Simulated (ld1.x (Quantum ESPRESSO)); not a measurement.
# A PAW potential for Ba, from input to tests

Do these settings give a usable potential? It is generated, then checked for transferability, scattering, ghosts and hardness.

Method: ld1.x (Quantum ESPRESSO) 7.5, PBE, scalar-relativistic.

## Step 1: The design

Typed settings, in words:

```json
{
  "element": "barium (Ba, Z = 56)",
  "type": "PAW",
  "frozen core": "[Kr] 4d10",
  "valence charge": "10",
  "reference configuration": "5s2 5p6 5d0 6s2 6p0",
  "partial waves": "5s (bound): rcut 2.55, rcutus 3.05 bohr; 6s (bound): rcut 2.55, rcutus 3.05 bohr; 5p (bound): rcut 2.85, rcutus 3.10 bohr; 6p (bound, empty): rcut 2.85, rcutus 3.10 bohr; 5d (bound, empty): rcut 2.35, rcutus 3.00 bohr; 5d channel at 0.2 Ry: rcut 2.35, rcutus 3.00 bohr",
  "local potential": "all-electron potential smoothed inside 2.95 bohr (lloc = -1)",
  "core correction": "Bessel-smoothed model core inside 1.45 bohr",
  "augmentation charge": "PSQ, inside the norm-conserving radii"
}
```

The nodes and maxima of the atom's own shells, from an earlier all-electron run, set the scale for the radii.

All-electron outer shells of the reference configuration (PBE, scalar-relativistic, ld1.x):

```json
{"shell": "4p", "level (eV)": "-181.00", "outermost node (bohr)": "0.35", "outermost maximum (bohr)": "0.65"}
{"shell": "4d", "level (eV)": "-89.68", "outermost node (bohr)": "0.32", "outermost maximum (bohr)": "0.70"}
{"shell": "5s", "level (eV)": "-33.67", "outermost node (bohr)": "0.80", "outermost maximum (bohr)": "1.47"}
{"shell": "5p", "level (eV)": "-18.74", "outermost node (bohr)": "0.86", "outermost maximum (bohr)": "1.67"}
{"shell": "6s", "level (eV)": "-3.23", "outermost node (bohr)": "1.97", "outermost maximum (bohr)": "4.16"}
{"shell": "5d", "level (eV)": "-2.02", "outermost node (bohr)": "1.00", "outermost maximum (bohr)": "2.49"}
{"shell": "6p", "level (eV)": "-1.24", "outermost node (bohr)": "2.36", "outermost maximum (bohr)": "5.40"}
```

## Step 2: The generation run

Ba.in reads:

```
 &input
   title='Ba', zed=56., rel=1, dft='PBE', iswitch=3,
   config='[Xe] 5d0 6s2 6p0',
   nld=3, rlderiv=3.35, eminld=-4.0, emaxld=5.0, deld=0.02
 /
 &inputp
   pseudotype=3, lpaw=.true., tm=.true., lloc=-1, rcloc=2.95,
   nlcc=.true., new_core_ps=.true., rcore=1.45,
   which_augfun='PSQ', rmatch_augfun_nc=.true.,
   file_pseudopw='Ba.UPF', file_wfcaegen='ae.wfc', file_wfcncgen='nc.wfc', file_beta='beta', file_chi='chi', file_wfcusgen='us.wfc'
 /
6
5S  1  0   2.00   0.00  2.55  3.05  0.0
6S  2  0   2.00   0.00  2.55  3.05  0.0
5P  2  1   6.00   0.00  2.85  3.10  0.0
6P  3  1   0.00   0.00  2.85  3.10  0.0
5D  3  2   0.00   0.00  2.35  3.00  0.0
5D  3  2   0.00   0.20  2.35  3.00  0.0
 &test
   configts(1)='5s2 5p6 5d0 6s2 6p0'
 /
```

Started as:

```
$ ld1.x < Ba.in > Ba.out
```

What the program wrote to Ba.out (without the banner and most projector matrices):

```text
     Program LD1 v.7.5
     --------------------------- All-electron run ----------------------------

     Ba
     scalar relativistic calculation

     atomic number is 56.00
     dft =PBE   lsd =0 sic =0 latt =0  beta=0.20 tr2=1.0E-14
     Exchange-correlation= PBE
                           (   1   4   3   4   0   0   0)
     mesh =1251 r(mesh) =  99.44933 a.u. xmin = -7.00 dx = 0.01250
     1 Ry =  13.60569312 eV, c = 137.03599908

     n l     nl                  e(Ry)          e(Ha)          e(eV)
     1 0     1S 1( 2.00)     -2738.5853     -1369.2927    -37260.3516
     2 0     2S 1( 2.00)      -432.8599      -216.4299     -5889.3583
     2 1     2P 1( 6.00)      -388.1370      -194.0685     -5280.8732
     3 0     3S 1( 2.00)       -91.3707       -45.6853     -1243.1616
     3 1     3P 1( 6.00)       -77.0351       -38.5175     -1048.1154
     4 0     4S 1( 2.00)       -17.9264        -8.9632      -243.9009
     4 1     4P 1( 6.00)       -13.3031        -6.6515      -180.9974
     3 2     3D 1(10.00)       -56.2210       -28.1105      -764.9254
     5 0     5S 1( 2.00)        -2.4750        -1.2375       -33.6742
     5 1     5P 1( 6.00)        -1.3771        -0.6885       -18.7362
     4 2     4D 1(10.00)        -6.5915        -3.2957       -89.6816
     5 2     5D 1( 0.00)        -0.1483        -0.0742        -2.0184
     6 0     6S 1( 2.00)        -0.2374        -0.1187        -3.2298
     6 1     6P 1( 0.00)        -0.0914        -0.0457        -1.2431

     final scf error:  4.6E-15 reached in  24 iterations

     Etot =  -16271.136493 Ry,   -8135.568246 Ha, -221380.089882 eV

     Ekin =   17177.543448 Ry,    8588.771724 Ha,  233712.384758 eV
     Encl =  -39371.507813 Ry,  -19685.753907 Ha, -535676.653095 eV
     Eh   =    6317.763271 Ry,    3158.881635 Ha,   85957.548284 eV
     Exc  =    -394.935398 Ry,    -197.467699 Ha,   -5373.369828 eV

     normalization and overlap integrals

     s(1S/1S) =  1.000000  <r> =   0.0256  <r2> =    0.0009  r(max) =   0.0164
     s(2S/2S) =  1.000000  <r> =   0.1097  <r2> =    0.0142  r(max) =   0.0930
     s(2P/2P) =  1.000000  <r> =   0.0962  <r2> =    0.0113  r(max) =   0.0742
     s(3S/3S) =  1.000000  <r> =   0.2919  <r2> =    0.0974  r(max) =   0.2657
     s(3P/3P) =  1.000000  <r> =   0.2899  <r2> =    0.0975  r(max) =   0.2591
     s(4S/4S) =  1.000000  <r> =   0.6739  <r2> =    0.5124  r(max) =   0.6217
     s(4P/4P) =  1.000000  <r> =   0.7155  <r2> =    0.5822  r(max) =   0.6535
     s(3D/3D) =  1.000000  <r> =   0.2666  <r2> =    0.0839  r(max) =   0.2148
     s(5S/5S) =  1.000000  <r> =   1.6386  <r2> =    3.0189  r(max) =   1.4728
     s(5P/5P) =  1.000000  <r> =   1.9202  <r2> =    4.1873  r(max) =   1.6689
     s(4D/4D) =  1.000000  <r> =   0.8004  <r2> =    0.7442  r(max) =   0.6957
     s(5D/5D) =  1.000000  <r> =   3.5600  <r2> =   15.5520  r(max) =   2.4897
     s(6S/6S) =  1.000000  <r> =   4.7902  <r2> =   25.9466  r(max) =   4.1564
     s(6P/6P) =  1.000000  <r> =   6.4470  <r2> =   47.4223  r(max) =   5.4040

     ------------------------ End of All-electron run ------------------------

     --------------------- Generating PAW atomic setup --------------------

      Generating local potential from pseudized AE potential:
      Matching radius rcloc =   2.9500

      Local pseudo, rcloc= 2.929 Estimated cut-off energy=     2.91 Ry

      Computing core charge for nlcc:

       r > 1.45 : true rho core
      Core charge pseudized with two Bessel functions
      Integrated core pseudo-charge :  11.11
      Wfc-us  5S rcutus= 3.079  Estimated cut-off energy=     6.07 Ry
      Wfc-us  6S rcutus= 3.079  Estimated cut-off energy=    12.35 Ry
      Wfc-us  5P rcutus= 3.079  Estimated cut-off energy=     9.05 Ry
      Wfc-us  6P rcutus= 3.079  Estimated cut-off energy=    16.75 Ry
      Wfc-us  5D rcutus= 3.003  Estimated cut-off energy=    12.50 Ry
      Wfc-us  5D rcutus= 3.003  Estimated cut-off energy=    13.55 Ry

     Required augmentation: PSQ   radius:    3.100000

     Q pseudized with Bessel functions
     Expected ecutrho=      67.1875 due to l1=  2   l2=  2

     Estimated PAW energy = -436.043354 Ryd

     The PAW screened D coefficients
     0.71100     1.54647     0.00000     0.00000     0.00000     0.00000
     1.54647     1.03293     0.00000     0.00000     0.00000     0.00000
     0.00000     0.00000    -0.28605     0.22924     0.00000     0.00000
     0.00000     0.00000     0.22924     0.04811     0.00000     0.00000
     0.00000     0.00000     0.00000     0.00000    -0.02298    -0.01839
     0.00000     0.00000     0.00000     0.00000    -0.01839    -0.01287

     The PAW descreened D coefficients (US)
     0.28103    -0.27916     0.00000     0.00000     0.00000     0.00000
    -0.27916    -0.89826     0.00000     0.00000     0.00000     0.00000
     0.00000     0.00000     0.49728    -0.10480     0.00000     0.00000
     0.00000     0.00000    -0.10480    -0.54885     0.00000     0.00000
     0.00000     0.00000     0.00000     0.00000     0.05189     0.05528
     0.00000     0.00000     0.00000     0.00000     0.05528     0.11498

     ------------------- End of pseudopotential generation -------------------

     [... the all-electron block is printed once more ...]


     Computing logarithmic derivative in   3.33982
     Computing logarithmic derivative in   3.33982
     Computing the partial wave expansion
     R is outside the sphere for l=    0 j= 0.00
     R is outside the sphere for l=    0 j= 0.00
     R is outside the sphere for l=    1 j= 0.00
     R is outside the sphere for l=    1 j= 0.00
     R is outside the sphere for l=    2 j= 0.00
     R is outside the sphere for l=    2 j= 0.00

     ---------------------- Testing the pseudopotential ----------------------

     Ba
     scalar relativistic calculation

     atomic number is 56.00   valence charge is 10.00
     dft = SLA  PW   PBX  PBC   lsd =0 sic =0 latt =0  beta=0.20 tr2=1.0E-14
     mesh =1251 r(mesh) =  99.44933 xmin = -7.00 dx = 0.01250

     n l     nl             e AE (Ry)        e PS (Ry)    De AE-PS (Ry)
     1 0     5S   1( 2.00)       -2.47501       -2.47498       -0.00002
     2 1     5P   1( 6.00)       -1.37708       -1.37707       -0.00002
     3 2     5D   1( 0.00)       -0.14835       -0.14834       -0.00001
     2 0     6S   1( 2.00)       -0.23738       -0.23738       -0.00000
     3 1     6P   1( 0.00)       -0.09137       -0.09137       -0.00000

     eps = 6.2E-15  iter =  5

     Etot =  -16271.136493 Ry,   -8135.568246 Ha, -221380.089882 eV
     Etotps =  -436.043355 Ry,    -218.021677 Ha,   -5932.672075 eV

     Ekin =      89.439574 Ry,      44.719787 Ha,    1216.887402 eV
     Encl =    -170.041017 Ry,     -85.020509 Ha,   -2313.525897 eV
     Ehrt =      39.493561 Ry,      19.746781 Ha,     537.337276 eV
     Ecxc =    -394.935473 Ry,    -197.467737 Ha,   -5373.370856 eV
     (Ecc =     -21.011859 Ry,     -10.505930 Ha,    -285.880911 eV)

     ---------------------- End of pseudopotential test ----------------------
```

Wall time 2.5 s (1 thread of Neoverse-V1, shared host). This counts the later configuration tests of the new file too.

Partial waves on a coarse radial grid (AE all-electron, PS pseudo):

```tsv
r (bohr)	5s AE	5s PS
0.155	0.1737	0.1640
0.310	0.0890	0.3215
0.465	-0.4364	0.4665
0.620	-0.4204	0.5936
0.775	-0.0614	0.6984
0.930	0.3428	0.7780
1.085	0.6523	0.8307
1.240	0.8381	0.8562
1.395	0.9172	0.8558
1.550	0.9182	0.8319
1.705	0.8683	0.7881
1.860	0.7894	0.7286
2.015	0.6975	0.6583
2.170	0.6034	0.5819
2.325	0.5135	0.5040
2.480	0.4315	0.4285
2.635	0.3591	0.3586
2.790	0.2964	0.2965
2.945	0.2431	0.2431
3.100	0.1983	0.1983
3.255	0.1612	0.1612
3.410	0.1305	0.1305
3.565	0.1054	0.1054
3.720	0.0849	0.0849
3.875	0.0683	0.0683
4.030	0.0549	0.0549
```

(Continued in part 2 of 2.)
